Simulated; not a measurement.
**Ga2W: candidate structures**

Which of 2 starting structures gives the lowest energy for Ga2W? Each is relaxed alike.

Computed with an electronic-structure code (DFT PBE, scalar-relativistic, plane waves, PAW, unless a step's input says otherwise).

## 1. The starting structure

The structure is hexagonal, space group P6/mmm (No. 191). Conventional cell: a = 4.268 Å, b = 4.268 Å, c = 3.002 Å, α = 90.00°, β = 90.00°, γ = 120.00°. Around Ga (site symmetry -6m2) lie 3 Ga at 2.46 Å. W (site symmetry 6/mmm) is surrounded by 12 Ga at 2.89 Å and 2 W at 3.00 Å.

Coordinates:

```
Ga W
1.0
     4.26811    0.00000    0.00000
    -2.13406    3.69629    0.00000
     0.00000    0.00000    3.00204
Ga W
2 1
Cartesian
  0.0000 2.4642 1.5010
  2.1341 1.2321 1.5010
  0.0000 0.0000 0.0000
```

This is candidate A: TbCd2 type (P6/mmm, No. 191).

## 2. Probe: one point at the start (candidate A)

Contents of input.yaml:

```yaml
crystal:
  lattice:
    - [4.2681104749, 0.0, 0.0]
    - [-2.1340552375, 3.6962920975, 0.0]
    - [0.0, 0.0, 3.0020361112]
  atoms:
    - { symbol: Ga, position: [0.3333333333, 0.6666666667, 0.5] }
    - { symbol: Ga, position: [0.6666666667, 0.3333333333, 0.5] }
    - { symbol: W, position: [0.0, 0.0, 0.0] }
basis:
  ecutwfc: 420
kpoints:
  mp_grid: { grid: [6, 6, 6] }
hamiltonian:
  xc: pbe
scf:
  occupations: { method: gaussian, width: 0.1 }
  lower_state_search: "off"
output:
  forces: true
  stress: true
  eigenvalues: true
```

Started as:

```console
> dft run input.yaml --threads 1 --pin off --max-ram 2560MiB --backend cpu --events-out ev --progress --plain --runs-dir out
```

Standard output, shortened:

```text
[...]
SCF converged after 6 iterations
Free energy (F): -17949.408678 eV
[...]
E sigma→0 (E₀):  -17949.401534 eV
Entropy (-TS):   -0.014288 eV (-4.763 meV/atom)
Fermi energy:    15.964276 eV
[...]
--- Forces (eV/Å), atoms counted from 1 ---
  atom   1  Ga     0.00000000    -0.00000000     0.00000000
  atom   2  Ga    -0.00000000     0.00000000     0.00000000
  atom   3  W      0.00000000    -0.00000000     0.00000000
[...]
--- Stress (GPa, compression-positive) ---
        4.678380      -0.000000       0.000000
       -0.000000       4.678380       0.000000
        0.000000       0.000000     -20.038313
  P = ⅓ Tr σ = -3.5605 GPa (-35.605 kbar)
--- Band table (eV; the first three rows and the last of 28) ---
  k-point 0: bands = ["-58.1078", "-22.3303", "-22.3303", "-22.2626", "0.2974", "0.4728", "0.4728", "0.5580", "0.5580", "0.6353", "0.6353", "0.6742", "0.7751", "0.7751", "3.7869", "11.9282", "11.9282", "12.8215", "14.6308", "17.1176", "17.1176", "17.4578", "17.4578", "20.1465"]
[...]
```

It took 2.8 s on 1 thread of Arm Neoverse V1, shared host; peak memory 0.32 GiB.

From the probe: pressure -3.6 GPa, largest force 0.00 eV/Å, gap on this mesh none (metal). The gap decides the next run's mesh: 12×12×16 points.

(Part 1 of 4 ends here.)
